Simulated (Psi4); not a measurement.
# GaH2O2 (SMILES [OH][Ga][OH]) at UHSE06/def2-SVPD

What is the vertical electron affinity of GaH2O2 at UHSE06/def2-SVPD? 

The calculation is run with Psi4 1.11.

### 1 Starting point

GaH2O2: 5 atoms, total charge 0, spin state doublet. As SMILES, `[OH][Ga][OH]`. The shape is that of a PBE0-D4/def2-TZVP optimisation. This is one conformer, not always the lowest.

Bond lengths: O1–Ga2 1.804 Å, Ga2–O3 1.795 Å, O1–H4 0.960 Å, O3–H5 0.963 Å. Angles: O1–Ga2–O3 114.9°, Ga2–O1–H4 114.9°, Ga2–O3–H5 111.1°.

### 2 A single-point energy at UHSE06/def2-SVPD

gah2o2.xyz reads:

```xyz
5
GaH2O2
O     -0.370600     0.021600    -1.274400
Ga    -0.311700    -0.753800     0.353600
O      0.618200     0.154900     1.591100
H     -0.867400    -0.464600    -1.936500
H      0.981500     0.968200     1.224700
```

calc.py reads:

```python
import psi4

psi4.set_memory(2200000000)
psi4.set_num_threads(1)
psi4.core.set_output_file('psi4.out', False)

with open('gah2o2.xyz') as f:
    atoms = ''.join(f.readlines()[2:])
molecule = psi4.geometry('0 2\n' + atoms + 'symmetry c1\nno_reorient\nno_com')

psi4.set_options({
    'basis': 'def2-SVPD',
    'reference': 'uks',
    'puream': True,
    'e_convergence': 1e-09,
    'd_convergence': 1e-08,
    'scf_type': 'pk',
    'dft_radial_points': 99,
    'dft_spherical_points': 590,
    'maxiter': 100,
})

e, wfn = psi4.energy("HSE06", molecule=molecule, return_wfn=True)
print('E =', round(e, 9))
```

Launch:

```sh
$ python calc.py
```

psi4.out, cut to the lines that bear on the results:

```text
[...]
  Running in c1 symmetry.
[...]
  Nuclear repulsion =  182.431292115847441
[...]
  Multiplicity = 2
[...]
  Nalpha       = 25
  Nbeta        = 24
[...]
    Number of basis functions: 100
[...]
   @UKS iter   1: -2074.10973245939249   -2.07460e+00   2.54108e-02 DIIS/ADIIS
[...]
   @UKS iter  15: -2075.77827127815590    0.00000e+00   2.65925e-09 DIIS
[...]
   @S^2 Observed:                7.528358512E-01
[...]
    Orbital Energies [Eh]
    ---------------------
    Alpha Occupied:
       1A   -372.880947     2A    -46.036751     3A    -40.756899
       4A    -40.755054     5A    -40.753513     6A    -19.209944
       7A    -19.199466     8A     -5.567657     9A     -3.837688
      10A     -3.833066    11A     -3.828986    12A     -0.994119
      13A     -0.984484    14A     -0.860489    15A     -0.859726
      16A     -0.858286    17A     -0.852022    18A     -0.846281
      19A     -0.512778    20A     -0.478915    21A     -0.387625
      22A     -0.347472    23A     -0.336550    24A     -0.312351
      25A     -0.233280
    Alpha Virtual:
[...]
  @UKS Final Energy: -2075.77827127815590
   => Energetics <=
    Nuclear Repulsion Energy =            182.4312921158474410
    One-Electron Energy =               -3255.7228250051648502
    Two-Electron Energy =                1068.2119305205926594
    DFT Exchange-Correlation Energy =     -70.6986689094310776
    Empirical Dispersion Energy =           0.0000000000000000
    VV10 Nonlocal Energy =                  0.0000000000000000
    Total Energy =                      -2075.7782712781558985
[...]
 Multipole Moments:
 ------------------------------------------------------------------------------------
     Multipole            Electronic (a.u.)      Nuclear  (a.u.)        Total (a.u.)
 ------------------------------------------------------------------------------------
 L = 1.  Multiply by 2.5417464519 to convert [e a0] to [Debye]
 Dipole X            :         13.9042628          -14.3010694           -0.3968065
 Dipole Y            :         40.1229807          -40.5387828           -0.4158021
 Dipole Z            :        -24.6326864           24.1571250           -0.4755615
 Magnitude           :                                                    0.7459930
[...]
```

Standard output:

```text
E = -2075.778271278
```

It took 56 s on 1 thread of Intel Xeon Platinum 8259CL at 2.50GHz (Skylake/Cascade Lake), shared host; peak memory 1.2 GiB.

### 3 The singlet anion, same level

gah2o2.xyz is that of step 2.

run_ase.py reads:

```python
import numpy as np
from ase.calculators.psi4 import Psi4
from ase.io import read

a = read('gah2o2.xyz')
calc = Psi4(atoms=a, method='hse06', basis='def2-SVPD', memory='2200MB', num_threads=1, charge=-1, multiplicity=1, label='psi4-calc', reference='rks')
calc.psi4.set_options({'puream': True, 'e_convergence': 1e-09, 'd_convergence': 1e-08, 'scf_type': 'pk', 'dft_radial_points': 99, 'dft_spherical_points': 590})
a.calc = calc

print(f'energy: {a.get_potential_energy():.6f} eV')
```

Launch:

```sh
$ python run_ase.py
```

psi4-calc.dat, cut to the lines that bear on the results:

```text
[...]
  Running in c1 symmetry.
[...]
  Nuclear repulsion =  182.431292115847441
[...]
  Multiplicity = 1
[...]
  Nalpha       = 25
  Nbeta        = 25
[...]
    Number of basis functions: 100
[...]
   @RKS iter   1: -2073.86557992631379   -1.83045e+00   2.63292e-02 ADIIS/DIIS
[...]
   @RKS iter  13: -2075.83626963510733   -1.09139e-11   4.95665e-09 DIIS
[...]
    Orbital Energies [Eh]
    ---------------------
    Doubly Occupied:
       1A   -372.622615     2A    -45.779640     3A    -40.499452
       4A    -40.497659     5A    -40.496756     6A    -18.992016
       7A    -18.989051     8A     -5.308948     9A     -3.578083
      10A     -3.573161    11A     -3.572640    12A     -0.778409
      13A     -0.771962    14A     -0.601282    15A     -0.600306
      16A     -0.600223    17A     -0.597672    18A     -0.593288
      19A     -0.297202    20A     -0.269440    21A     -0.169479
      22A     -0.139457    23A     -0.129862    24A     -0.108943
      25A      0.021179
[...]
  @RKS Final Energy: -2075.83626963510733
   => Energetics <=
    Nuclear Repulsion Energy =            182.4312921158474410
    One-Electron Energy =               -3267.3205686856290413
    Two-Electron Energy =                1079.9253665403439300
    DFT Exchange-Correlation Energy =     -70.8723596056698995
    Empirical Dispersion Energy =           0.0000000000000000
    VV10 Nonlocal Energy =                  0.0000000000000000
    Total Energy =                      -2075.8362696351073282
[...]
 Multipole Moments:
 ------------------------------------------------------------------------------------
     Multipole            Electronic (a.u.)      Nuclear  (a.u.)        Total (a.u.)
 ------------------------------------------------------------------------------------
 L = 1.  Multiply by 2.5417464519 to convert [e a0] to [Debye]
 Dipole X            :         -1.2308371            1.3598250            0.1289878
 Dipole Y            :         -2.7086303            3.2045837            0.4959534
 Dipole Z            :          1.1639164           -1.6796047           -0.5156882
 Magnitude           :                                                    0.7270089
[...]
```

On the terminal:

```text
energy: -56486.382056 eV
```

Run time: 41 s. Hardware: 1 thread of Intel Xeon Platinum 8259CL at 2.50GHz (Skylake/Cascade Lake), shared host; peak memory 1.2 GiB.

### 4 Outcome

Level: UHSE06/def2-SVPD.

| quantity | value |
| --- | --- |
| doublet GaH2O2: total energy | -2075.77827 Eh |
| doublet GaH2O2: dipole moment | 1.90 D |
| doublet GaH2O2: HOMO energy (highest over α and β) | -6.35 eV |
| doublet GaH2O2: LUMO energy (lowest over α and β) | -3.80 eV |
| doublet GaH2O2: ⟨S²⟩ | 0.753 |
| singlet anion: total energy | -2075.83627 Eh |
| singlet anion: HOMO energy | 0.58 eV |
| singlet anion: LUMO energy | 4.02 eV |
| singlet anion: HOMO–LUMO gap (to an unbound level, set by the basis) | 3.44 eV |
| vertical electron affinity (to the singlet anion) | 1.578 eV |

**Reading.** At fixed nuclei the extra electron is bound by 1.58 eV (36 kcal/mol). The HOMO (singlet anion) lies at positive energy, 0.58 eV; only total energies tell whether the electron is bound.
